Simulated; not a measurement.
# Cl: the cost of one run

Computed with an electronic-structure code (reference: DFT r2SCAN, plane waves, PAW, scalar-relativistic, no spin polarisation, unless a step's input says otherwise).

### 1 The system as given

It takes space group P1 (No. 1, triclinic). Conventional cell: a = 3.797 Å, b = 3.858 Å, c = 8.294 Å, α = 88.87°, β = 89.08°, γ = 69.46°. Around Cl (site symmetry 1) lie 1 Cl at 2.23 Å. Around Cl (site symmetry 1) lie 1 Cl at 2.04 Å.

As a file:

```
Cl
1.0
     3.16344    2.20753    0.03821
     3.12651   -2.15353    0.03055
    -0.08994   -0.01464   -8.29374
Cl
4
Direct
  0.10016 0.89758 0.87490
  0.36431 0.61046 0.40384
  0.86277 0.21152 0.09944
  0.67781 0.35193 0.59867
```

### 2 Reference

Contents of input.yaml:

```yaml
crystal:
  lattice:
    - [3.16344401, 2.20752544, 0.03820983]
    - [3.12650672, -2.15353454, 0.03055183]
    - [-0.08993865, -0.01464014, -8.29373725]
  atoms:
    - { symbol: Cl, position: [0.100157, 0.897582, 0.874903] }
    - { symbol: Cl, position: [0.364313, 0.610456, 0.40384] }
    - { symbol: Cl, position: [0.862767, 0.211523, 0.099443] }
    - { symbol: Cl, position: [0.677806, 0.351926, 0.598674] }
kpoints:
  mp_grid: { grid: [5, 5, 2], shift: [0.0, 0.5, 0.5] }
magnetization:
  spin_polarized: false
scf:
  occupations: { method: fermi_dirac }
hamiltonian:
  pseudopotentials: { kind: paw }
  xc: r2scan
basis:
  ecutwfc: 500
output:
  forces: true
  stress: true
  eigenvalues: true
  write_density: true
  write_potential: true
  elf: true
  volumetric_format: npy
```

Started as:

```sh
$ dft run input.yaml --threads 1 --pin off --max-ram 2560MiB --backend cpu --events-out ev --progress --plain --runs-dir out
```

**Question.** How long does this run take on 1 thread of an Arm CPU, shared host, and how much memory does it need?

About 24 s, with a peak of 0.51 GiB.
